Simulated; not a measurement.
# RbN: what a guessed cell relaxes into, part 3 of 4

Where does this trial cell of RbN go when cell and atoms are let free?

DFT PBE, scalar-relativistic, plane waves, PAW. Earlier steps stand in the parts before.

**5. Variant: ecutrho_ratio 8, f_tol 0.005, max_displacement 0.1**

Input file input.yaml:

```yaml
crystal:
  lattice:
    - [0.0, 3.83447702, 3.83447702]
    - [3.83447702, 0.0, 3.83447702]
    - [3.83447702, 3.83447702, 0.0]
  atoms:
    - { symbol: Rb, position: [0.5, 0.5, 0.5] }
    - { symbol: Rb, position: [0.75, 0.75, 0.75] }
    - { symbol: "N", position: [0.0, 0.0, 0.0], spin: 2.12 }
    - { symbol: "N", position: [0.25, 0.25, 0.25], spin: 2.12 }
basis:
  ecutwfc: 420
  ecutrho_ratio: 8
kpoints:
  mp_grid: { grid: [10, 10, 10] }
hamiltonian:
  xc: pbe
scf:
  occupations: { method: gaussian, width: 0.1 }
output:
  forces: true
  eigenvalues: true
  stress: true
magnetization:
  spin_polarized: true
relax:
  adjacent_minimum: "off"
  f_tol: 0.005
  max_steps: 80
  cell: { stress_tol: 0.05 }
  max_displacement: 0.1
```

Run with:

```sh
$ dft run input.yaml --threads 1 --pin off --max-ram 2560MiB --backend cpu --events-out ev --progress --plain --runs-dir out
```

Standard output:

```text
Warning: RAYON_NUM_THREADS=1 ignored (pool sized by the plan → 1); use --threads N
Engine: dft, x86_64-unknown-linux-gnu
Pseudopotentials: kind: paw
Pseudopotential: Rb, paw, valence charge 9, recommended cutoff 420 eV (normal), Rb.paw
Pseudopotential: N, paw, valence charge 5, recommended cutoff 420 eV (normal), N.paw
Functional definition: PBE
  parameter kappa = 0.804
  parameter beta = 0.06672455060314922
  exchange = pbe_x(kappa = kappa, mu = beta*pi^2/3)
  correlation = pbe_c(beta = beta)
Crystal: 4 atoms, lattice volume = 112.758 Å³
Basis set: ecut = 420 eV, 2229 PW (Γ), exchange–correlation on 108×108×108 points (8 copies of the dense FFT grid, shifted against one another)
Bands: 21, of which v1, the nominal top of the filled ones, is band 14 counted from 1 (13 counted from 0)
Symmetry: 48 space group operations
Space group: Fd-3m (ITA 227), of the structure as read, at distance tolerance 4.8e-5 Å
Magnetic group: BNS 227.128 (UNI 1630), of the structure as read, at distance tolerance 4.8e-5 Å
k-points: 47 of 1000
Non-local potential: Rb, projectors of the file, l = 0: 3, l = 1: 2, l = 2: 2
Non-local potential: N, projectors of the file, l = 0: 2, l = 1: 2, l = 2: 1
PAW form: soft (Blöchl's): semilocal exchange-correlation on the pseudo side does not see the compensation charge
PAW one-centre angular grid: Rb, 110 points (default); XC on 64 Gauss nodes
PAW one-centre angular grid: N, 110 points (default); XC on 64 Gauss nodes
Initial density: superposition of atomic densities (chi_scale 0.1, normalization cell, long waves kept (reshape's long-wave potential 0.00 eV rms))
Starting moments: Σ|m| = 4.24 μB on 2 of 4 sites
Initial wavefunctions: pseudopotential atomic-orbital guess
Functional: x = pbe(κ = 0.804, μ = 0.2195149727645171), c = pbe(β = 0.06672455060314922)
SCF iter   1: F=—  HF=-7296.545602 eV  |F-HF|=—  |Δ(HF+E_count)|=         —  Δρ=3.01e-2 (↑3.01e-2 ↓1.93e-2)  dr2=3.72e0  dr2_m=3.98e-2  M=4.000 μB ∫|m|=4.092 μB  β_m=0.30  ethr=3.10e-3  ⟨swp⟩=8.1  Hψ=11266  notcnv=0
preconditioner: auto → Kerker (q_TF=auto, 2.163 Å⁻¹)  [metal: Δε(μ)=0.004 eV  Ē_g=12.118 eV  σ=0.100 eV  W_gap=0.02  n_scr=14 (ndim 8)  ℏωp=17.1 eV  f_vac=0.000  D(μ)=3.09/eV (n_scr^D=14)]
spin=Collinear: Kerker preconditioning applied to the charge; magnetization (m = ρ↑ − ρ↓) channel mixes plain (no charge-response kernel on spin).
SCF iter   2: F=—  HF=-7295.895857 eV  |F-HF|=—  |Δ(HF+E_count)|=   6.50e-1  Δρ=1.33e-2 (↑1.33e-2 ↓1.03e-2)  dr2=1.02e0  dr2_m=6.13e-3  M=4.000 μB ∫|m|=4.077 μB  β_m=0.30  ethr=3.10e-3  ⟨swp⟩=2.6  Hψ=3700  notcnv=0  defer=151
SCF iter   3: F=—  HF=-7295.666667 eV  |F-HF|=—  |Δ(HF+E_count)|=   2.29e-1  Δρ=5.39e-3 (↑5.39e-3 ↓3.62e-3)  dr2=1.46e-1  dr2_m=4.17e-3  M=4.000 μB ∫|m|=4.062 μB  β_m=0.30  ethr=3.10e-3  ⟨swp⟩=2.8  Hψ=2824  notcnv=0  defer=152
SCF iter   4: F=—  HF=-7295.626085 eV  |F-HF|=—  |Δ(HF+E_count)|=   4.06e-2  Δρ=3.38e-3 (↑3.38e-3 ↓2.43e-3)  dr2=2.59e-2  dr2_m=1.99e-3  M=4.000 μB ∫|m|=4.048 μB  β_m=0.30  ethr=5.22e-4  ⟨swp⟩=3.3  Hψ=3982  notcnv=0  defer=157
SCF iter   5: F=—  HF=-7295.627868 eV  |F-HF|=—  |Δ(HF+E_count)|=   1.78e-3  Δρ=1.68e-3 (↑1.54e-3 ↓1.68e-3)  dr2=8.94e-3  dr2_m=6.74e-4  M=4.000 μB ∫|m|=4.048 μB  β_m=0.30  ethr=9.26e-5  ⟨swp⟩=2.1  Hψ=2476  notcnv=0  defer=154
SCF iter   6: F=—  HF=-7295.631178 eV  |F-HF|=—  |Δ(HF+E_count)|=   3.31e-3  Δρ=8.46e-4 (↑5.52e-4 ↓8.46e-4)  dr2=1.11e-3  dr2_m=2.86e-4  M=4.000 μB ∫|m|=4.046 μB  β_m=0.30  ethr=3.19e-5  ⟨swp⟩=2.5  Hψ=3083  notcnv=0  defer=154
Mixer restart at iter 6: flushing history
spin-set hold released at iteration 6 (site moments contracting): the magnetisation degrees of freedom join the quasi-Newton model from the next iteration; the mixer history was flushed
SCF iter   7: F=—  HF=-7295.631884 eV  |F-HF|=—  |Δ(HF+E_count)|=   7.06e-4  Δρ=5.79e-4 (↑4.30e-4 ↓5.79e-4)  dr2=5.04e-4  dr2_m=1.77e-4  M=4.000 μB ∫|m|=4.046 μB  β_m=0.65  ethr=3.97e-6  ⟨swp⟩=1.9  Hψ=2106  notcnv=0  defer=154
SCF iter   8: F=—  HF=-7295.632925 eV  |F-HF|=—  |Δ(HF+E_count)|=   1.04e-3  Δρ=1.02e-4 (↑9.21e-5 ↓1.02e-4)  dr2=8.56e-5  dr2_m=1.74e-6  M=4.000 μB ∫|m|=4.046 μB  β_m=0.68  ethr=1.80e-6  ⟨swp⟩=2.3  Hψ=3092  notcnv=0  defer=154
SCF iter   9: F=—  HF=-7295.632950 eV  |F-HF|=—  |Δ(HF+E_count)|=   2.46e-5  Δρ=5.72e-5 (↑5.72e-5 ↓5.08e-5)  dr2=3.29e-5  dr2_m=1.66e-7  M=4.000 μB ∫|m|=4.046 μB  β_m=0.84  ethr=3.06e-7  ⟨swp⟩=1.9  Hψ=2256  notcnv=0  defer=154
SCF iter  10: F=—  HF=-7295.632958 eV  |F-HF|=—  |Δ(HF+E_count)|=   8.11e-6  Δρ=1.52e-5 (↑1.48e-5 ↓1.52e-5)  dr2=4.63e-7  dr2_m=1.62e-7  M=4.000 μB ∫|m|=4.046 μB  β_m=0.92  ethr=1.17e-7  ⟨swp⟩=2.1  Hψ=2907  notcnv=0  defer=154
iter 11 did not close the SCF: its close was put off until two iterations running show no level that it waits for move by more than its bar (scf_convergence_deferred on its scf_iter line)
SCF iter  11: F=-7295.632958 eV  HF=-7295.632958 eV  |F-HF|=2.94e-9  |Δ(HF+E_count)|=   2.17e-7  Δρ=2.87e-6 (↑2.87e-6 ↓2.58e-6)  dr2=1.73e-8  dr2_m=5.40e-9  M=4.000 μB ∫|m|=4.046 μB  β_m=0.96  ethr=3.57e-10  ⟨swp⟩=12.0  Hψ=11218  notcnv=0
iter 12 did not close the SCF: its close was put off until two iterations running show no level that it waits for move by more than its bar (scf_convergence_deferred on its scf_iter line)
SCF iter  12: F=-7295.632958 eV  HF=-7295.632958 eV  |F-HF|=4.91e-11  |Δ(HF+E_count)|=   1.06e-8  Δρ=7.17e-7 (↑7.17e-7 ↓3.91e-7)  dr2=1.51e-9  dr2_m=1.54e-10  M=4.000 μB ∫|m|=4.046 μB  β_m=0.98  ethr=6.19e-11  ⟨swp⟩=2.0  Hψ=5606  notcnv=0
SCF iter  13: F=-7295.632958 eV  HF=-7295.632958 eV  |F-HF|=8.09e-11  |Δ(HF+E_count)|=  7.19e-10  Δρ=1.22e-7 (↑1.20e-7 ↓1.22e-7)  dr2=5.40e-11  dr2_m=6.91e-13  M=4.000 μB ∫|m|=4.046 μB  ethr=5.38e-12  ⟨swp⟩=1.0  Hψ=5203  notcnv=0
SCF 1 converged in 13 iterations: F = -7295.632958 eV  dr2 = 5.40e-11
relax step   1: F+E_penalty+E_count = -7295.63295798 eV  Δ(F+E_penalty+E_count) = +0.000e0 eV  max|allowed force component| = 1.330e-17 eV/Å  Δτ_max = 0.0000 Å  P = -2.271 GPa  Ω = 112.758 Å³  (13 SCF iters, dr2 threshold 1.00e-7 eV, accepted)
Crystal: 4 atoms, lattice volume = 102.313 Å³
Basis set: ecut = 420 eV, 1989 PW (Γ), exchange–correlation on 108×108×108 points (8 copies of the dense FFT grid, shifted against one another)
Initial density: handed on by an earlier stage of this run
Starting moments: Σ|m| = 4.24 μB on 2 of 4 sites; this step starts from the density that it was given
Initial wavefunctions: those handed on with the density
iter 1 solved again at ethr=5.09e-5 eV; its pass at ethr=3.10e-3 eV (dr2=1.42e-2 eV) is discarded
SCF iter   1: F=—  HF=-7295.760758 eV  |F-HF|=—  |Δ(HF+E_count)|=         —  Δρ=1.80e-3 (↑1.80e-3 ↓1.00e-3)  dr2=1.41e-2  dr2_m=3.13e-4  M=4.000 μB ∫|m|=4.026 μB  β_m=0.30  ethr=5.09e-5  ⟨swp⟩=1.0  Hψ=11414  notcnv=0
preconditioner: auto → Kerker (q_TF=auto, 2.198 Å⁻¹)  [metal: Δε(μ)=0.015 eV  Ē_g=12.265 eV  σ=0.100 eV  W_gap=0.08  n_scr=14 (ndim 8)  ℏωp=18.0 eV  f_vac=0.000  D(μ)=2.86/eV (n_scr^D=14)]
spin=Collinear: Kerker preconditioning applied to the charge; magnetization (m = ρ↑ − ρ↓) channel mixes plain (no charge-response kernel on spin).
SCF iter   2: F=—  HF=-7295.758909 eV  |F-HF|=—  |Δ(HF+E_count)|=   1.85e-3  Δρ=1.09e-3 (↑1.09e-3 ↓6.52e-4)  dr2=6.37e-3  dr2_m=1.29e-4  M=4.000 μB ∫|m|=4.026 μB  β_m=0.54  ethr=5.04e-5  ⟨swp⟩=1.1  Hψ=1984  notcnv=0
SCF iter   3: F=—  HF=-7295.757504 eV  |F-HF|=—  |Δ(HF+E_count)|=   1.40e-3  Δρ=4.22e-4 (↑4.22e-4 ↓2.69e-4)  dr2=9.71e-4  dr2_m=1.23e-5  M=4.000 μB ∫|m|=4.024 μB  β_m=0.77  ethr=2.27e-5  ⟨swp⟩=2.0  Hψ=2326  notcnv=0
SCF iter   4: F=—  HF=-7295.757120 eV  |F-HF|=—  |Δ(HF+E_count)|=   3.84e-4  Δρ=1.49e-4 (↑1.49e-4 ↓1.02e-4)  dr2=5.78e-5  dr2_m=3.23e-6  M=4.000 μB ∫|m|=4.024 μB  β_m=0.88  ethr=3.47e-6  ⟨swp⟩=2.7  Hψ=3228  notcnv=0
SCF iter   5: F=—  HF=-7295.757136 eV  |F-HF|=—  |Δ(HF+E_count)|=   1.63e-5  Δρ=4.85e-5 (↑4.85e-5 ↓4.42e-5)  dr2=8.86e-6  dr2_m=4.44e-8  M=4.000 μB ∫|m|=4.024 μB  β_m=0.92  ethr=2.06e-7  ⟨swp⟩=2.0  Hψ=2461  notcnv=0
SCF iter   6: F=-7295.757140 eV  HF=-7295.757139 eV  |F-HF|=3.38e-7  |Δ(HF+E_count)|=   2.93e-6  Δρ=7.58e-6 (↑6.67e-6 ↓7.58e-6)  dr2=1.31e-7  dr2_m=1.03e-8  M=4.000 μB ∫|m|=4.024 μB  ethr=1.43e-9  ⟨swp⟩=4.8  Hψ=10572  notcnv=0
SCF 2 converged in 6 iterations: F = -7295.757140 eV  dr2 = 1.31e-7
relax step   2: F+E_penalty+E_count = -7295.75713956 eV  Δ(F+E_penalty+E_count) = -1.242e-1 eV  max|allowed force component| = 6.476e-17 eV/Å  Δτ_max = 0.0000 Å  P = -1.095 GPa  Ω = 102.313 Å³  energy of the carried Pulay correction = +1.080e-2 eV  (6 SCF iters, dr2 threshold 4.00e-7 eV, accepted)
Crystal: 4 atoms, lattice volume = 94.203 Å³
Basis set: ecut = 420 eV, 1837 PW (Γ), exchange–correlation on 108×108×108 points (8 copies of the dense FFT grid, shifted against one another)
iter 1 solved again at ethr=3.09e-5 eV; its pass at ethr=3.10e-3 eV (dr2=8.65e-3 eV) is discarded
SCF iter   1: F=—  HF=-7295.788103 eV  |F-HF|=—  |Δ(HF+E_count)|=         —  Δρ=1.44e-3 (↑1.44e-3 ↓8.47e-4)  dr2=8.63e-3  dr2_m=2.08e-4  M=4.000 μB ∫|m|=4.013 μB  β_m=0.30  ethr=3.09e-5  ⟨swp⟩=2.0  Hψ=12784  notcnv=0
preconditioner: auto → Kerker (q_TF=auto, 2.229 Å⁻¹)  [metal: Δε(μ)=0.043 eV  Ē_g=12.440 eV  σ=0.100 eV  W_gap=0.24  n_scr=14 (ndim 8)  ℏωp=18.7 eV  f_vac=0.000  D(μ)=2.54/eV (n_scr^D=14)]
spin=Collinear: Kerker preconditioning applied to the charge; magnetization (m = ρ↑ − ρ↓) channel mixes plain (no charge-response kernel on spin).
SCF iter   2: F=—  HF=-7295.787038 eV  |F-HF|=—  |Δ(HF+E_count)|=   1.07e-3  Δρ=8.99e-4 (↑8.99e-4 ↓5.60e-4)  dr2=4.06e-3  dr2_m=9.38e-5  M=4.000 μB ∫|m|=4.012 μB  β_m=0.55  ethr=3.08e-5  ⟨swp⟩=1.1  Hψ=1981  notcnv=0
SCF iter   3: F=—  HF=-7295.786091 eV  |F-HF|=—  |Δ(HF+E_count)|=   9.47e-4  Δρ=3.26e-4 (↑3.26e-4 ↓2.27e-4)  dr2=6.91e-4  dr2_m=7.93e-6  M=4.000 μB ∫|m|=4.012 μB  β_m=0.77  ethr=1.45e-5  ⟨swp⟩=2.0  Hψ=2289  notcnv=0
SCF iter   4: F=—  HF=-7295.785812 eV  |F-HF|=—  |Δ(HF+E_count)|=   2.79e-4  Δρ=1.06e-4 (↑1.06e-4 ↓1.04e-4)  dr2=3.79e-5  dr2_m=1.26e-6  M=4.000 μB ∫|m|=4.012 μB  β_m=0.89  ethr=2.47e-6  ⟨swp⟩=2.7  Hψ=2947  notcnv=0
SCF iter   5: F=—  HF=-7295.785832 eV  |F-HF|=—  |Δ(HF+E_count)|=   1.98e-5  Δρ=2.56e-5 (↑2.56e-5 ↓1.75e-5)  dr2=1.07e-6  dr2_m=1.43e-7  M=4.000 μB ∫|m|=4.012 μB  β_m=0.94  ethr=1.35e-7  ⟨swp⟩=2.4  Hψ=3121  notcnv=0
SCF iter   6: F=-7295.785833 eV  HF=-7295.785833 eV  |F-HF|=6.15e-8  |Δ(HF+E_count)|=   1.53e-6  Δρ=3.48e-6 (↑3.06e-6 ↓3.48e-6)  dr2=2.30e-8  dr2_m=1.89e-9  M=4.000 μB ∫|m|=4.012 μB  ethr=1.43e-9  ⟨swp⟩=6.7  Hψ=10084  notcnv=0
SCF 3 converged in 6 iterations: F = -7295.785833 eV  dr2 = 2.30e-8
relax step   3: F+E_penalty+E_count = -7295.78583337 eV  Δ(F+E_penalty+E_count) = -2.869e-2 eV  max|allowed force component| = 3.506e-17 eV/Å  Δτ_max = 0.0000 Å  P = +0.445 GPa  Ω = 94.203 Å³  energy of the carried Pulay correction = +1.994e-2 eV  (6 SCF iters, dr2 threshold 4.00e-7 eV, accepted)
[... 11 lines left out ...]
relax step   4: F+E_penalty+E_count = -7295.78621776 eV  Δ(F+E_penalty+E_count) = -3.844e-4 eV  max|allowed force component| = 3.585e-17 eV/Å  Δτ_max = 0.0000 Å  P = -0.002 GPa  Ω = 96.184 Å³  energy of the carried Pulay correction = +1.764e-2 eV  (5 SCF iters, dr2 threshold 4.00e-7 eV, accepted)
[... 13 lines left out ...]
relax step   5: F+E_penalty+E_count = -7295.77799019 eV  Δ(F+E_penalty+E_count) = +8.228e-3 eV  max|allowed force component| = 3.773e-17 eV/Å  Δτ_max = 0.0000 Å  P = -0.162 GPa  Ω = 96.184 Å³  stress off target by 1.62e-1 GPa  SCF on the basis re-selected at this cell (its energy is not comparable with the rows above)  (7 SCF iters)
[... 12 lines left out ...]
relax step   6: F+E_penalty+E_count = -7295.77915846 eV  Δ(F+E_penalty+E_count) = -1.168e-3 eV  max|allowed force component| = 5.378e-17 eV/Å  Δτ_max = 0.0000 Å  P = -0.003 GPa  Ω = 95.474 Å³  energy of the carried Pulay correction = +8.007e-4 eV  (5 SCF iters, dr2 threshold 6.56e-8 eV, accepted)
iter 1 solved again at ethr=1.58e-8 eV; its pass at ethr=3.10e-3 eV (dr2=4.43e-6 eV) is discarded
SCF iter   1: F=—  HF=-7295.778414 eV  |F-HF|=—  |Δ(HF+E_count)|=         —  Δρ=1.89e-5 (↑1.89e-5 ↓3.88e-6)  dr2=9.23e-8  dr2_m=5.38e-8  M=4.000 μB ∫|m|=4.013 μB  β_m=0.30  ethr=1.58e-8  ⟨swp⟩=4.8  Hψ=19775  notcnv=0
spin=Collinear: Kerker preconditioning applied to the charge; magnetization (m = ρ↑ − ρ↓) channel mixes plain (no charge-response kernel on spin).
SCF iter   2: F=—  HF=-7295.778416 eV  |F-HF|=—  |Δ(HF+E_count)|=   2.16e-6  Δρ=1.28e-5 (↑1.28e-5 ↓2.83e-6)  dr2=3.44e-8  dr2_m=2.57e-8  M=4.000 μB ∫|m|=4.013 μB  β_m=0.57  ethr=3.30e-10  ⟨swp⟩=2.1  Hψ=2767  notcnv=0
SCF iter   3: F=—  HF=-7295.778416 eV  |F-HF|=—  |Δ(HF+E_count)|=   1.82e-7  Δρ=2.09e-6 (↑2.09e-6 ↓1.01e-6)  dr2=2.50e-9  dr2_m=6.21e-10  M=4.000 μB ∫|m|=4.013 μB  β_m=0.70  ethr=1.23e-10  ⟨swp⟩=2.0  Hψ=2925  notcnv=0
SCF iter   4: F=—  HF=-7295.778416 eV  |F-HF|=—  |Δ(HF+E_count)|=   7.61e-9  Δρ=2.82e-7 (↑2.22e-7 ↓2.82e-7)  dr2=3.11e-10  dr2_m=1.52e-11  M=4.000 μB ∫|m|=4.013 μB  β_m=0.85  ethr=8.92e-12  ⟨swp⟩=2.0  Hψ=2927  notcnv=0
SCF iter   5: F=-7295.778416 eV  HF=-7295.778416 eV  |F-HF|=1.09e-11  |Δ(HF+E_count)|=  2.66e-10  Δρ=5.81e-8 (↑5.81e-8 ↓4.93e-8)  dr2=2.75e-11  dr2_m=7.96e-14  M=4.000 μB ∫|m|=4.013 μB  ethr=1.00e-12  ⟨swp⟩=3.7  Hψ=8090  notcnv=0
SCF 7 converged in 5 iterations: F = -7295.778416 eV  dr2 = 2.75e-11
relax step   7: F+E_penalty+E_count = -7295.77841642 eV  Δ(F+E_penalty+E_count) = +7.420e-4 eV  max|allowed force component| = 6.708e-17 eV/Å  Δτ_max = 0.0000 Å  P = -0.012 GPa  Ω = 95.474 Å³  stress off target by 1.16e-2 GPa  SCF on the basis re-selected at this cell (its energy is not comparable with the rows above)  (5 SCF iters)
basis re-selected at this cell: Δ(F+E_penalty+E_count) = +7.420e-4 eV, ΔP = -0.009 GPa vs the last step (what re-selecting the basis moved, of the pressure what is left beyond the Pulay correction that the steps carried, after the strain that the cell walked since its last selection, with what the two solves' SCF thresholds leave and, on support functions, any second-order correction that the steps lacked; it is no measure of the basis error at this ecutwfc). This SCF's stress stands 1.16e-2 GPa from its target on what of the cell is left free (relax.cell.stress_tol is 5.00e-2 GPa) and its largest allowed force component is 6.71e-17 eV/Å (relax.f_tol is 5.00e-3 eV/Å): within both
SCF converged after 5 iterations
Magnetization: 4.0000 μB (16.0000 up, 12.0000 down)
Absolute magnetization: 4.0129 μB (∫|ρ↑−ρ↓|, with the PAW one-centre terms)
Spin contamination: 0.0417 ħ² per cell (⟨S²⟩ above its minimum at these occupations)
Per-site moments (μB) at R_I (Å): [(0.01570619829376496, 1.2959043849612715), (0.01570619829376454, 1.2959043849612715), (1.889073885680186, 1.2959043849612715), (1.889073885680186, 1.2959043849612717)]
Free energy (F): -7295.778416 eV
Harris-Foulkes:  -7295.778416 eV  (|F-HF|=1.09e-11)
Internal energy: -7295.765403 eV  (E = F + TS)
E sigma→0 (E₀):  -7295.771910 eV
Entropy (-TS):   -0.013014 eV (-3.253 meV/atom)
Fermi energy:    5.119565 eV
--- Per-component energies (eV) ---
  E_band       = -161.878181
  E_kinetic    = 630.844192
  E_local      = -1358.512370  (includes V_loc(G=0)·N_el)
  E_nonlocal   = 441.243757
  E_hartree    = 327.889919
  E_xc         = -377.397349
  E_vxc        = -421.011445  (∫ρ·V_xc dr)
  E_paw        = -5488.644115  (= ΣΔE_a)
  E_vpaw       = -110.222126  (= ΣTr[D̂ρ^β])
  E_aug_tail   = 0.000002  (compensation charges beyond the density's cutoff)
  E_ewald      = -1471.189438
  E_smearing   = -0.013014  (= −TS)
  E_closure    = -0.000000  (closes the sum)
  Σ components = -7295.778416   (vs F -7295.778416, Δ=0.00e0)
--- Forces (eV/Å), atoms counted from 1 ---
  atom   1  Rb     0.00000000    -0.00000000     0.00000000
  atom   2  Rb    -0.00000000     0.00000000    -0.00000000
  atom   3  N      0.00000000     0.00000000     0.00000000
  atom   4  N     -0.00000000    -0.00000000    -0.00000000
  max |Σ_I F_I| component: 1.33e-17 eV/Å
--- Stress (GPa, compression-positive) ---
       -0.011598      -0.000000       0.000000
        0.000000      -0.011598      -0.000000
       -0.000000      -0.000000      -0.011598
  P = ⅓ Tr σ = -0.0116 GPa (-0.116 kbar)
--- Band table (eV; the first three rows and the last of 94) ---
  k-point 0 ↑: bands = ["-22.6683", "-22.0498", "-8.1525", "-7.3334", "-6.9969", "-6.9969", "-6.9969", "-5.9880", "-5.9880", "-5.9880", "3.0210", "3.0210", "3.0210", "3.9212", "3.9212", "3.9212", "8.1910", "9.2263", "9.2263", "11.8260", "11.8260"]
  k-point 1 ↑: bands = ["-22.6574", "-22.0615", "-8.1626", "-7.3567", "-7.0145", "-7.0145", "-6.9959", "-5.9682", "-5.9682", "-5.9476", "2.9986", "2.9986", "3.0386", "3.8690", "3.9362", "3.9362", "8.3993", "9.3516", "9.3516", "11.6323", "11.7678"]
  k-point 2 ↑: bands = ["-22.6265", "-22.0946", "-8.1998", "-7.4107", "-7.0574", "-7.0574", "-6.9637", "-5.9195", "-5.9195", "-5.8687", "2.9453", "2.9453", "3.0015", "3.8635", "3.9750", "3.9750", "8.9221", "9.6986", "9.6986", "11.2274", "11.6180"]
  k-point 46 ↓: bands = ["-22.3533", "-22.3533", "-7.4001", "-7.4001", "-6.5156", "-6.5156", "-5.7008", "-5.7008", "-4.7676", "-4.7676", "4.8666", "4.8666", "5.8558", "5.8558", "6.8309", "6.8309", "10.2578", "10.2578", "10.7964", "10.7964", "11.9831"]
--- Relaxed structure (5 steps of the walk, 5 accepted, 2 SCFs on fresh bases) ---
  F+E_penalty+E_count = -7295.77841642 eV   max|allowed force component| = 6.708e-17 eV/Å   (the final SCF, on the basis selected at the relaxed cell)
  cell:  # Å, volume = 95.4740 Å³
    - [-1.1018741974839431e-33, 3.6275914933401534, 3.627591493340154]
    - [3.6275914933401534, -1.2101508624424312e-33, 3.627591493340154]
    - [3.6275914933401534, 3.6275914933401534, 1.2101508578127024e-34]
  atoms:
    - { symbol: Rb, position: [0.5, 0.5, 0.5] }
    - { symbol: Rb, position: [0.75, 0.75, 0.75] }
    - { symbol: N, position: [2.009066617785845e-34, -2.0613860609573513e-34, -9.731416429900188e-35] }
    - { symbol: N, position: [0.25, 0.25, 0.25] }
```

Run time: 97 s. Hardware: 1 thread of Intel Xeon at 2.70GHz, shared host; peak memory 0.64 GiB.

```tsv
run	ending	energy change	pressure (GPa)	gap (eV)	abs. moment (μB)	force (eV/Å)	cycles	time
step 4	converged	0	0.0	0.00	4.01	0.00	-	1.7 min
variant	converged	0.0 meV/atom	0.0	0.00	4.01	0.00	-	97 s
```

Changing the numerical grids, convergence setting and walk settings leaves the energy as it was (0.0 meV/atom).

(Part 3 of 4 ends here.)
